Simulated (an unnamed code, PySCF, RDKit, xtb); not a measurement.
# GeI3Cl: which of the isomers drawn lies lowest?, part 2 of 2

A sample of isomers of GeI3Cl is drawn. Aim: find which of them has the lowest free energy at 298.15 K, then its properties. The sample is small against all isomers, and the most stable one of this formula need not be in it. One structure proposed beforehand is put among the starts (marked given), to see whether the search confirms or beats it.

xtb, the unnamed code and PySCF; isolated molecules. The steps go on from the part before.

## Step 14: Electronic excitations (TD-PBE0/def2-SVPD)

An in-house driver calls PySCF's response routines at TD-PBE0/def2-SVPD; it has no typed input.

Output:

```text
coarse grid: 37816 points
cycle   1  E = -3421.2862344500  dE = -8.755e+01  |g| = 5.726e+00  |ddm| = 1.789e+01
cycle   2  E = -3354.7487281781  dE =  6.654e+01  |g| = 1.405e+01  |ddm| = 6.731e+01
cycle   3  E = -3428.9312985807  dE = -7.418e+01  |g| = 2.018e+00  |ddm| = 6.584e+01
cycle   4  E = -3429.2194898157  dE = -2.882e-01  |g| = 1.115e+00  |ddm| = 3.533e+00
cycle   5  E = -3429.6714918169  dE = -4.520e-01  |g| = 3.439e-01  |ddm| = 2.144e+00
cycle   6  E = -3429.6686194604  dE =  2.872e-03  |g| = 3.771e-01  |ddm| = 1.144e+00
cycle   7  E = -3429.7066570795  dE = -3.804e-02  |g| = 1.925e-02  |ddm| = 5.571e-01
cycle   8  E = -3429.7067850325  dE = -1.280e-04  |g| = 7.747e-03  |ddm| = 4.696e-02
cycle   9  E = -3429.7068002635  dE = -1.523e-05  |g| = 1.619e-03  |ddm| = 1.148e-02
cycle  10  E = -3429.7068010823  dE = -8.188e-07  |g| = 1.564e-04  |ddm| = 2.964e-03
final grid: 66920 points
cycle  11  E = -3429.7067885638  dE = -4.670e-08  |g| = 1.509e-04  |ddm| = 1.330e-03
cycle  12  E = -3429.7067885594  dE =  4.416e-09  |g| = 1.817e-04  |ddm| = 5.366e-04
cycle  13  E = -3429.7067885711  dE = -1.170e-08  |g| = 4.363e-05  |ddm| = 3.180e-04
cycle  14  E = -3429.7067885715  dE = -4.184e-10  |g| = 4.621e-06  |ddm| = 6.740e-05
converged SCF energy = -3429.7067885715

Static polarisability (au): isotropic 154.142, principal 133.192 164.614 164.619

Singlet excitations
state   eV       nm        f      main configurations
  1   3.3454    370.6   0.00000   H->L 0.99
  2   3.5402    350.2   0.00615   H-1->L 0.98
  3   3.5403    350.2   0.00614   H-2->L 0.98
  4   4.0172    308.6   0.02356   H-3->L 0.95
  5   4.0172    308.6   0.02356   H-4->L 0.95
  6   4.0532    305.9   0.01223   H-5->L 0.99
  7   5.1043    242.9   0.04808   H-6->L 0.91
  8   5.1044    242.9   0.04809   H-7->L 0.91

Triplet excitations (Tamm-Dancoff, eV): 3.0146 3.1810 3.1811
```

The roots found:

```csv
excited state,energy (eV),strength
1,3.345,0.0000
2,3.540,0.0062
3,3.540,0.0061
4,4.017,0.0236
5,4.017,0.0236
6,4.053,0.0122
7,5.104,0.0481
8,5.104,0.0481
```

## Step 15: The cation at the same geometry (PBE0/def2-SVPD)

input.yaml reads:

```yaml
crystal:
  periodic: [false, false, false]
  atoms:
    - symbol: Cl
      position_ang: [-0.840361, -0.113790, 2.011560]
    - symbol: Ge
      position_ang: [-0.007295, -0.016765, 0.032860]
    - symbol: I
      position_ang: [1.980223, -1.532147, -0.063597]
    - symbol: I
      position_ang: [-1.753392, -0.757813, -1.597478]
    - symbol: I
      position_ang: [0.670725, 2.346915, -0.424645]
basis:
  gaussian:
    orbitals: def2-SVPD
total_charge: 1
magnetization:
  spin_polarized: true
  initial_magnetization: 1
hamiltonian:
  xc: {name: PBE0}
```

Command:

```console
$ dft run input.yaml --threads 2 --pin off --max-ram 6090MiB --events-out events.jsonl --progress --plain --runs-dir runs
```

Output, cut to the lines that bear on the results:

```text
Warning: RAYON_NUM_THREADS=2 ignored (pool sized by the plan → 2); use --threads N
Functional definition: PBE0
  name "PBE0"
[...]
1937 factors; integrals over basis functions are off by at most 2.4e-4 eV
[...]
mean field -93317.55458011 eV, -3429.3568779087 hartree, gradient 4.2e-6 eV, S^2 0.754800; 11 other end points of the search recorded, 0 dependent functions left out
reference -93317.55464540 eV, -3429.3568803082 hartree; 62, 61 occupied and 108, 109 virtual orbitals, 1937 factors
Total energy: -93317.55464540 eV, -3429.3568803082 hartree
```

It took 2.3 min on 2 threads of Arm Neoverse V2, shared host; peak memory 1.2 GiB.

Difference from the parent: 9.52 eV.

## Step 16: The anion at the same geometry (PBE0/def2-SVPD)

input.yaml reads:

```yaml
crystal:
  periodic: [false, false, false]
  atoms:
    - {symbol: Cl, position_ang: [-0.840361, -0.113790, 2.011560]}
    - {symbol: Ge, position_ang: [-0.007295, -0.016765, 0.032860]}
    - {symbol: I, position_ang: [1.980223, -1.532147, -0.063597]}
    - {symbol: I, position_ang: [-1.753392, -0.757813, -1.597478]}
    - {symbol: I, position_ang: [0.670725, 2.346915, -0.424645]}
basis:
  gaussian: {orbitals: def2-SVPD}
total_charge: -1
magnetization: {spin_polarized: true, initial_magnetization: 1}
hamiltonian: {xc: pbe0}
scf: {lower_state_search: "off"}
```

Command:

```console
$ dft run input.yaml --threads 2 --pin off --max-ram 6090MiB --events-out events.jsonl --progress --plain --runs-dir runs
```

Output, cut to the lines that bear on the results:

```text
Warning: RAYON_NUM_THREADS=2 ignored (pool sized by the plan → 2); use --threads N
Functional definition: PBE0
  name "PBE0"
[...]
1937 factors; integrals over basis functions are off by at most 2.4e-4 eV
[...]
mean field -93328.99809689 eV, -3429.7774193938 hartree, gradient 2.9e-6 eV, S^2 0.752886; 0 other end points of the search recorded, 0 dependent functions left out
reference -93328.99813694 eV, -3429.7774208654 hartree; 63, 62 occupied and 107, 108 virtual orbitals, 1937 factors
Total energy: -93328.99813694 eV, -3429.7774208654 hartree
Checks for a lower state left out: stability, starts, cluster_reference, orbital_swaps, neighbouring_geometries, increment
```

It took 11 s on 2 threads of Arm Neoverse V2, shared host; peak memory 0.8 GiB.

Parent less the species with the added electron: 1.92 eV.

## Step 17: The triplet at the same geometry (PBE0/def2-SVPD)

input.yaml: that of step 16 with these lines changed.

```diff
@@ -9,6 +9,8 @@
 basis:
-  gaussian: {orbitals: def2-SVPD}
-total_charge: -1
-magnetization: {spin_polarized: true, initial_magnetization: 1}
-hamiltonian: {xc: pbe0}
-scf: {lower_state_search: "off"}
+  gaussian:
+    orbitals: def2-SVPD
+magnetization:
+  spin_polarized: true
+  initial_magnetization: 2
+hamiltonian:
+  xc: {name: PBE0}
```

Command:

```console
$ dft run input.yaml --threads 2 --pin off --max-ram 6090MiB --events-out events.jsonl --progress --plain --runs-dir runs
```

Output, cut to the lines that bear on the results:

```text
Warning: RAYON_NUM_THREADS=2 ignored (pool sized by the plan → 2); use --threads N
Functional definition: PBE0
  name "PBE0"
[...]
1937 factors; integrals over basis functions are off by at most 2.4e-4 eV
[...]
mean field -93323.91781422 eV, -3429.5907224493 hartree, gradient 5.1e-6 eV, S^2 2.006788; 12 other end points of the search recorded, 0 dependent functions left out
reference -93323.91786772 eV, -3429.5907244153 hartree; 63, 61 occupied and 107, 109 virtual orbitals, 1937 factors
Total energy: -93323.91786772 eV, -3429.5907244153 hartree
```

Run time: 2.4 min. Hardware: 2 threads of Arm Neoverse V2, shared host; peak memory 1.2 GiB.

It lies 3.16 eV above the singlet.

## Step 18: Results

This closing draws on all 2 parts.

```
                                           quantity                                                                  value
                             lowest structure found                                         [Cl][Ge]([I])([I])[I], singlet
                                      next finalist              [Cl][Ge]([I])([I])[I], triplet, 57.1 kcal/mol higher in G
          share at equilibrium, among the finalists                                                                100.0 %
                                             funnel  2 starts, 1 minima at GFN2-xTB, 2 screening runs, 2 relaxed, 2 ranked
                     dipole moment (PBE0/def2-SVPD)                                                                 0.92 D
                       HOMO energy (PBE0/def2-SVPD)                                                               -7.88 eV
                       LUMO energy (PBE0/def2-SVPD)                                                               -3.39 eV
                     HOMO–LUMO gap (PBE0/def2-SVPD)                                                                4.49 eV
              lowest excitation (TD-PBE0/def2-SVPD)                                                    3.35 eV (f = 0.000)
lowest triplet excitation, same level, Tamm-Dancoff                                                                3.01 eV
                         vertical ionisation energy                                                                9.52 eV
                         vertical electron affinity                                                                1.92 eV
                      vertical triplet less singlet                                                               +3.16 eV
```

What this shows: `[Cl][Ge]([I])([I])[I]` comes out lowest. Spin-orbit coupling, which matters for elements this heavy, is left out. The structure proposed beforehand is the winner. Lowest found is not proven lowest: the search is finite, and each finalist counts with one conformer. Only 1 drawn pattern was tried, so whole families of isomers are missing, and the result ranks this sample alone.
